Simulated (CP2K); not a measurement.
# SnS (SMILES [S][Sn]): PBE/DZVP-MOLOPT-SR-GTH (core potential)

What is the energy change on altering one bond length of SnS at PBE/DZVP-MOLOPT-SR-GTH (core potential)? 

The calculation is run with CP2K 2026.2.

6 further runs of the same task are left out: 3 that didn't finish, 3 set aside as unsound or not needed.

## Step 1: Starting point

SnS: 2 atoms, total charge 0, spin state singlet. As SMILES, `[S][Sn]`. The bond length is the measured one.

Bond lengths: S1–Sn2 2.209 Å.

## Step 2: The energy at PBE/DZVP-MOLOPT-SR-GTH (core potential)

calc.inp reads:

```
&GLOBAL
 PROJECT calc
 RUN_TYPE ENERGY
 PRINT_LEVEL MEDIUM
&END

&FORCE_EVAL
 METHOD QUICKSTEP
 &DFT
  BASIS_SET_FILE_NAME BASIS_MOLOPT
  POTENTIAL_FILE_NAME GTH_POTENTIALS
  &QS
   METHOD GPW
   EPS_DEFAULT 1.0E-10
  &END
  &MGRID
   CUTOFF 400
   REL_CUTOFF 50
   NGRIDS 4
  &END
  ! no periodic images
  &POISSON
   PERIODIC NONE
   POISSON_SOLVER MULTIPOLE
  &END
  ! SCF settings
  &SCF
   SCF_GUESS ATOMIC
   EPS_SCF 1.0E-06
   MAX_SCF 40
   &OT
    MINIMIZER CG
    PRECONDITIONER FULL_SINGLE_INVERSE
   &END
   &OUTER_SCF
    EPS_SCF 1.0E-06
    MAX_SCF 10
   &END
  &END
  ! functional
  &XC
   &XC_FUNCTIONAL PBE
   &END
  &END
  &PRINT
   &MOMENTS
    PERIODIC F
    REFERENCE COM
    MAX_MOMENT 1
   &END
   &MO_CUBES
    NLUMO 3
    NHOMO -1
    WRITE_CUBE F
   &END
   &HIRSHFELD OFF
   &END
  &END
 &END
 &SUBSYS
  &CELL
   ABC 7 7 9.2
   PERIODIC NONE
  &END
  &COORD
   UNIT bohr
   S      0.0000000     0.0000000     0.0000000
   Sn     0.0000000     0.0000000     4.1744541
  &END
  &TOPOLOGY
   &CENTER_COORDINATES
   &END
  &END
  &KIND S
   BASIS_SET DZVP-MOLOPT-SR-GTH-q6
   POTENTIAL GTH-PBE-q6
  &END
  &KIND Sn
   BASIS_SET DZVP-MOLOPT-SR-GTH-q4
   POTENTIAL GTH-PBE-q4
  &END
 &END
&END
```

Started as:

```
$ OMP_NUM_THREADS=1 cp2k.psmp calc.inp > calc.out
```

Output:

```text
CP2K| version string:                                       CP2K version 2026.2
[...]
 GLOBAL| Method name                                                        CP2K
[...]
 GLOBAL| Run type                                                         ENERGY
[...]
 DFT| Spin restricted Kohn-Sham (RKS) calculation                            RKS
 DFT| Multiplicity                                                             1
[...]
 DFT| Charge                                                                   0
[...]
 FUNCTIONAL| PBE:
 QS| Method:                                                                 GPW
[...]
 QS| Density cutoff [a.u.]:                                                200.0
[...]
 QS| Relative density cutoff [a.u.]:                                        25.0
[...]
                             - Atoms:                                          2
[...]
                             - Spherical basis functions:                     26
[...]
 Number of electrons:                                                         10
[...]
     1 OT CG       0.80E-01    0.4     0.17165931       -13.1991038435 -1.32E+01
[...]
    27 OT CG       0.12E+00    0.4     0.00000073       -13.6643914810 -7.73E-12
  *** SCF run converged in    27 steps ***
[...]
  Overlap energy of the core charge distribution:               0.00000008306176
  Self energy of the core charge distribution:                -31.63991171017524
  Core Hamiltonian energy:                                      6.91473424909575
  Hartree energy:                                              14.24250175147493
  Exchange-correlation energy:                                 -3.18171585449085
  Total energy:                                               -13.66439148103365
[...]
                     Mulliken Population Analysis
 #  Atom  Element  Kind  Atomic population                           Net charge
       1     S        1          6.202805                             -0.202805
       2     Sn       2          3.797195                              0.202805
 # Total charge                             10.000000                 -0.000000
[...]
  Dipole moment [Debye]
    X= -0.5551430E-05 Y= -0.1823830E-05 Z=  0.2792784E+01  Total=      2.7927838
[...]
 HOMO - LUMO gap [eV] :    3.174095
 ENERGY| Total FORCE_EVAL ( QS ) energy [hartree]            -13.664391481033647
[...]
```

It took 19 s on 1 thread of AMD EPYC 9R45 (Zen 5), shared host; peak memory 0.52 GiB.

## Step 3: The distorted shape at the same level

mol.inp reads:

```
&GLOBAL
  PROJECT_NAME mol
  RUN_TYPE ENERGY
  PRINT_LEVEL MEDIUM
&END
&FORCE_EVAL
  METHOD Quickstep
  &DFT
    BASIS_SET_FILE_NAME BASIS_MOLOPT
    POTENTIAL_FILE_NAME GTH_POTENTIALS
    CHARGE 0
    MULTIPLICITY 1
    &QS
      METHOD GPW
      EPS_DEFAULT 1.0E-10
    &END
    &MGRID
      CUTOFF 400
      REL_CUTOFF 50
      NGRIDS 4
    &END
    &POISSON
      PERIODIC NONE
      POISSON_SOLVER MULTIPOLE
    &END
    &SCF
      SCF_GUESS ATOMIC
      EPS_SCF 1.0E-06
      MAX_SCF 50
      &OT ON
        MINIMIZER DIIS
        PRECONDITIONER FULL_ALL
      &END
      &OUTER_SCF
        EPS_SCF 1.0E-06
        MAX_SCF 5
      &END
    &END
    &XC
      &XC_FUNCTIONAL PBE
      &END
    &END
    &PRINT
      &MOMENTS
        PERIODIC F
        REFERENCE COM
        MAX_MOMENT 1
      &END
      &MO_CUBES
        NLUMO 1
        NHOMO -1
        WRITE_CUBE F
      &END
      &HIRSHFELD OFF
      &END
    &END
  &END
  &SUBSYS
    &CELL
      ABC [angstrom] 7 7 11.9
      PERIODIC NONE
    &END
    &COORD
      UNIT bohr
      S      0.0000000     0.0000000    -5.0094259
      Sn     0.0000000     0.0000000     4.1744541
    &END
    &TOPOLOGY
      &CENTER_COORDINATES
      &END
    &END
    &KIND S
      BASIS_SET DZVP-MOLOPT-SR-GTH-q6
      POTENTIAL GTH-PBE-q6
    &END
    &KIND Sn
      BASIS_SET DZVP-MOLOPT-SR-GTH-q4
      POTENTIAL GTH-PBE-q4
    &END
  &END
&END
```

Started as:

```
$ OMP_NUM_THREADS=1 cp2k.psmp -i mol.inp > mol.out 2>&1
```

Output:

```text
CP2K| version string:                                       CP2K version 2026.2
[...]
 GLOBAL| Method name                                                        CP2K
[...]
 GLOBAL| Run type                                                         ENERGY
[...]
 DFT| Spin restricted Kohn-Sham (RKS) calculation                            RKS
 DFT| Multiplicity                                                             1
[...]
 DFT| Charge                                                                   0
[...]
 FUNCTIONAL| PBE:
 QS| Method:                                                                 GPW
[...]
 QS| Density cutoff [a.u.]:                                                200.0
[...]
 QS| Relative density cutoff [a.u.]:                                        25.0
[...]
                             - Atoms:                                          2
[...]
                             - Spherical basis functions:                     26
[...]
 Number of electrons:                                                         10
[...]
     1 OT DIIS     0.15E+00    0.5     0.38547627       -13.0118738239 -1.30E+01
[...]
    16 OT DIIS     0.15E+00    0.5     0.00000057       -13.4456811688 -1.84E-10
  *** SCF run converged in    16 steps ***
[...]
  Overlap energy of the core charge distribution:               0.00000000000000
  Self energy of the core charge distribution:                -31.63991171017524
  Core Hamiltonian energy:                                      6.79343826133581
  Hartree energy:                                              14.42657678000009
  Exchange-correlation energy:                                 -3.02578449993708
  Total energy:                                               -13.44568116877643
[...]
                     Mulliken Population Analysis
 #  Atom  Element  Kind  Atomic population                           Net charge
       1     S        1          6.277697                             -0.277697
       2     Sn       2          3.722303                              0.277697
 # Total charge                             10.000000                 -0.000000
[...]
  Dipole moment [Debye]
    X=  0.1191595E-05 Y=  0.2571067E-06 Z=  0.6911415E+01  Total=      6.9114149
[...]
 HOMO - LUMO gap [eV] :    0.074092
 ENERGY| Total FORCE_EVAL ( QS ) energy [hartree]            -13.445681168776431
[...]
```

Wall time 58 s (1 thread of AMD EPYC 9R45 (Zen 5), shared host); peak memory 0.59 GiB.

## Step 4: Summary of results

Level: PBE/DZVP-MOLOPT-SR-GTH (core potential).

| quantity | value |
| --- | --- |
| first shape: total energy | -13.66439 Eh |
| first shape: dipole moment | 2.79 D |
| first shape: HOMO energy | -6.00 eV |
| first shape: LUMO energy | -2.82 eV |
| first shape: HOMO–LUMO gap | 3.17 eV |
| distorted shape: total energy | -13.44568 Eh |
| distorted shape: dipole moment | 6.91 D |
| distorted shape: HOMO energy | -4.55 eV |
| distorted shape: LUMO energy | -4.47 eV |
| distorted shape: HOMO–LUMO gap | 0.07 eV |
| energy change with the S1–Sn2 bond stretched from 2.209 to 4.860 Å | 5.951 eV |

**Reading.** One bond (distorted shape) is far stretched, which a spin-restricted single reference describes badly; a broken-symmetry solution may lie lower. With the S1–Sn2 bond stretched from 2.209 to 4.860 Å the energy rises by 5.95 eV (137 kcal/mol). The first shape isn't relaxed at this level, so the change isn't measured from a minimum. A restricted reference can't describe the breaking bond well at this length.
